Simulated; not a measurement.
# TiNbB2: one candidate of a structure search, part 2 of 2

Aim: relax a trial structure of TiNbB2 and see where it ends.

DFT PBE, scalar-relativistic, plane waves, PAW. The steps go on from the part before.

## 4. Spin check on a coarse mesh

Input file input.yaml:

```yaml
crystal:
  lattice:
    - [3.6272333235, 0.0, 0.0]
    - [0.0, 3.6272333235, 0.0]
    - [0.0, 0.0, 5.9664410093]
  atoms:
    - { symbol: Ti, position: [0.0, 0.0, 0.5], spin: 1.0 }
    - { symbol: Nb, position: [0.5, 0.5, 0.5], spin: 1.0 }
    - { symbol: B, position: [0.5, 0.5, 0.8631257747] }
    - { symbol: B, position: [0.5, 0.5, 0.1368742253] }
basis:
  ecutwfc: 420
kpoints:
  mp_grid: { grid: [6, 6, 4] }
hamiltonian:
  xc: pbe
scf:
  occupations: { method: gaussian, width: 0.1 }
  lower_state_search: "off"
output:
  forces: true
  stress: true
  eigenvalues: true
  populations: true
magnetization:
  spin_polarized: true
```

The run is started by

```
> dft run input.yaml --threads 1 --pin off --max-ram 2560MiB --backend cpu --events-out ev --progress --plain --runs-dir out
```

Standard output, shortened:

```text
[...]
SCF converged after 21 iterations
Magnetization: 0.0000 μB (15.5000 up, 15.5000 down)
Absolute magnetization: 0.0000 μB (∫|ρ↑−ρ↓|, with the PAW one-centre terms)
Spin contamination: 0.0000 ħ² per cell (⟨S²⟩ above its minimum at these occupations)
Per-site moments (μB) at R_I (Å): [(-2.417216710700203e-7, 1.0579970279969757), (4.0873861747865235e-6, 0.8937095119028637), (-7.336843473079861e-7, 0.6737378925305226), (-7.33684347310393e-7, 0.6737378925305226)]
Free energy (F): -7357.424067 eV
[...]
E sigma→0 (E₀):  -7357.412228 eV
Entropy (-TS):   -0.023678 eV (-5.920 meV/atom)
Fermi energy:    7.037506 eV
[...]
--- Forces (eV/Å), atoms counted from 1 ---
  atom   1  Ti    -0.00000000    -0.00000000     0.00000000
  atom   2  Nb     0.00000000    -0.00000000     0.00000000
  atom   3  B      0.00000000     0.00000000     0.00100480
  atom   4  B      0.00000000     0.00000000    -0.00100480
[...]
--- Stress (GPa, compression-positive) ---
       -0.027494       0.000000       0.000000
        0.000000      -0.027494       0.000000
        0.000000       0.000000      -0.030361
  P = ⅓ Tr σ = -0.0284 GPa (-0.284 kbar)
--- Band table (eV; the first three rows and the last of 60) ---
  k-point 0 ↑: bands = ["-49.8630", "-46.7689", "-26.2961", "-26.1823", "-26.1823", "-22.8987", "-22.8688", "-22.8688", "-1.1680", "3.2744", "3.8342", "3.8598", "4.4902", "5.0612", "6.5572", "6.5572", "8.0959", "8.0959", "8.6535", "10.0555", "10.0555"]
[...]
--- Löwdin populations: 4 sites ---
  site symbol       q [e]    m [muB]
     0     Ti     11.3111    -0.0000
     1     Nb     13.0961     0.0000
     2      B      3.2313    -0.0000
     3      B      3.2313    -0.0000
  spilling = 0.004201 (of n_electrons = 31.000000)
```

Run time: 42 s. Hardware: 1 thread of Intel Xeon at 2.50GHz (Skylake/Cascade Lake), shared host; peak memory 0.42 GiB.

Site by site:

| atom | Löwdin electrons |
| --- | --- |
| Ti1 | 11.31 |
| Nb2 | 13.10 |
| B3 | 3.23 |
| B4 | 3.23 |

The same cell is solved with trial moments on Nb and Ti. The largest site moment that stays is 0.00 μB and the cell's total 0.00 μB. The workflow keeps spin only above 0.25 μB on a site, so the next run goes without spin.

## 5. Relaxation on the finer mesh

The end of the coarse run is made exact in the group found at a tolerance of 0.06 Å and reduced to its primitive cell.

Input file input.yaml:

```yaml
crystal:
  lattice:
    - [3.6272333235, 0.0, 0.0]
    - [0.0, 3.6272333235, 0.0]
    - [0.0, 0.0, 5.9664410093]
  atoms:
    - { symbol: Ti, position: [0.0, 0.0, 0.5] }
    - { symbol: Nb, position: [0.5, 0.5, 0.5] }
    - { symbol: B, position: [0.5, 0.5, 0.8631257747] }
    - { symbol: B, position: [0.5, 0.5, 0.1368742253] }
basis:
  ecutwfc: 420
kpoints:
  mp_grid: { grid: [12, 12, 8] }
hamiltonian:
  xc: pbe
scf:
  occupations: { method: gaussian, width: 0.1 }
output:
  forces: true
  stress: true
  eigenvalues: true
  write_density: true
  write_potential: true
  elf: true
  volumetric_format: npy
relax:
  adjacent_minimum: "off"
  f_tol: 0.01
  max_steps: 80
  cell: { stress_tol: 0.05 }
```

The run is started by

```
> dft run input.yaml --threads 1 --pin off --max-ram 2560MiB --backend cpu --events-out ev --progress --plain --runs-dir out
```

Standard output, shortened:

```text
Warning: RAYON_NUM_THREADS=1 ignored (pool sized by the plan → 1); use --threads N
[...]
Pseudopotentials: kind: paw
Pseudopotential: Ti, paw, valence charge 12, recommended cutoff 420 eV (normal), Ti.paw
Pseudopotential: Nb, paw, valence charge 13, recommended cutoff 420 eV (normal), Nb.paw
Pseudopotential: B, paw, valence charge 3, recommended cutoff 420 eV (normal), B.paw
Functional definition: PBE
[...]
Crystal: 4 atoms, lattice volume = 78.499 Å³
Basis set: ecut = 420 eV, 1523 PW (Γ), exchange–correlation on 50×50×80 points (8 copies of the dense FFT grid, shifted against one another)
Bands: 20, of which v1, the nominal top of the filled ones, is band 16 counted from 1 (15 counted from 0)
Symmetry: 16 space group operations
Space group: P4/mmm (ITA 123), of the structure as read, at distance tolerance 4.3e-5 Å
k-points: 140 of 1152
[...]
       -0.001197       0.000000       0.000000
        0.000000      -0.001197       0.000000
        0.000000       0.000000       0.017346
  P = ⅓ Tr σ = 0.0050 GPa (0.050 kbar)
--- Band table (eV; the first three rows and the last of 140) ---
  k-point 0: bands = ["-49.8489", "-46.7908", "-26.2800", "-26.1723", "-26.1723", "-22.9101", "-22.8909", "-22.8909", "-1.1673", "3.2714", "3.8243", "3.8552", "4.4877", "5.0528", "6.5580", "6.5580", "8.1013", "8.1013", "8.6646", "10.0651"]
[...]
--- Relaxed structure (2 steps of the walk, 2 accepted, 1 SCFs on fresh bases) ---
  F+E_penalty+E_count = -7357.44152166 eV   max|allowed force component| = 3.975e-3 eV/Å   (the final SCF, on the basis selected at the relaxed cell)
  cell:  # Å, volume = 78.4723 Å³
    - [3.6256651516913174, 0.0, 0.0]
    - [0.0, 3.6256651516913174, 0.0]
    - [0.0, 0.0, 5.969542614395453]
  atoms:
    - { symbol: Ti, position: [-9.955573087428566e-35, -8.296310906190472e-36, 0.5] }
    - { symbol: Nb, position: [0.5, 0.5, 0.5] }
    - { symbol: B, position: [0.5, 0.5, 0.8632220095171266] }
    - { symbol: B, position: [0.5, 0.5, 0.13677799048287329] }
```

Wall time 1.9 min (1 thread of Intel Xeon at 2.50GHz (Skylake/Cascade Lake), shared host); peak memory 0.52 GiB.

Step by step:

| step | energy from step 1 (eV/cell) | largest force component (eV/Å) | pressure (GPa) | volume (Å³) |
| --- | --- | --- | --- | --- |
| 1 | 0.0000 | 0.0265 | 0.00 | 78.50 |
| 2 | -0.0001 | 0.0039 | 0.00 | 78.47 |
| 3 | -0.0001 | 0.0040 | 0.00 | 78.47 |

Step 1 is the start. Step 3 repeats the geometry before it on a plane-wave basis chosen anew for that cell, so its energy need not be comparable with the rows above.

|  | before | after | change |
| --- | --- | --- | --- |
| a (Å) | 3.627 | 3.626 | 0.0 % |
| b (Å) | 3.627 | 3.626 | 0.0 % |
| c (Å) | 5.966 | 5.970 | +0.1 % |
| volume (Å³/atom) | 19.62 | 19.62 | 0.0 % |
| shortest distance (Å) | 1.633 | 1.633 | 0.0 % |
| space group (0.01 Å) | P4/mmm | P4/mmm | same |

Forces and stress were held to the start's 16 operations: a distortion of lower symmetry was not tested.

Density in a lattice plane of the grid's cell (edges 3.63 and 5.97 Å, at 0.500 of the third edge), which holds Nb and B.

Ten even steps from '0' (0.03 e/Å³) to '9' (5.10 e/Å³):
```
00000112110000
00000011100000
00000000000000
00000111110000
00000011100000
00000011100000
00000122210000
00001356531000
00002699962000
00013899983100
00002699962000
00001356531000
00000122210000
00000011100000
00000011100000
00000111110000
00000000000000
00000011100000
00000112110000
00000112110000
```
Columns run along the first of these edges and rows up along the second, over one cell in 14 and 20 even steps from the bottom left corner. Atoms in the plane (fractional): Nb at (0.50, 0.50), B at (0.50, 0.86), B at (0.50, 0.14).

ELF in the same plane.

Ten even steps from ' ' (0.04) to '@' (0.98):
```
    ::++##%%%%@@%%%%##++::  
    ::==++==::..::==++==::  
  ..--++++--      --++++--..
..::==**####******####**==::
::::==**##%%%%%%%%%%##**==::
--------======++======------
==--::....::======::....::--
++==::..::++######++::..::==
++==::..==##**++**##==..::==
++==::::++##==..==##++::::==
++==::..==##**++**##==..::==
++==::..::++######++::..::==
==--::....::======::....::--
--------======++======------
::::==**##%%%%%%%%%%##**==::
..::==**####******####**==::
  ..--++++--      --++++--..
    ::==++==::..::==++==::  
    ::++##%%%%@@%%%%##++::  
    ::++%%@@@@@@@@@@%%++::  
```
Columns run along the first of these edges and rows up along the second, over one cell in 14 and 20 even steps from the bottom left corner. Atoms in the plane (fractional): Nb at (0.50, 0.50), B at (0.50, 0.86), B at (0.50, 0.14).

Both are smooth fields of the valence electrons: close to the nuclei they are not physical.

Outside the cores ELF peaks at 0.98 on the B–B line, 0.8 Å from B; 0.88 in the shell around B, 0.6 Å from B; 0.59 between the atoms, 1.7 Å from Ti.

## 6. Outcome

What follows sums up all 2 parts. Changes of volume or cell count from the first structure of part 1.

| quantity | value |
| --- | --- |
| symmetry at the end (tolerance 0.05 Å) | space group P4/mmm (No. 123) |
| conventional cell | a = 3.626 Å, b = 3.626 Å, c = 5.970 Å, α = 90.00°, β = 90.00°, γ = 90.00° |
| volume | 19.62 Å³/atom |
| energy over the elements | +1.59 eV/atom |
| gap on the mesh | none (metal) |

In words: The symmetry goes from space group Cmmm (No. 65) to space group P4/mmm (No. 123), and the volume per atom grows by 59.4 % from the first guess. With a positive formation energy it can't be a ground state. No finished test with a distortion of lower symmetry is shown, so the end may be a saddle point. Other magnetic orders were not searched.
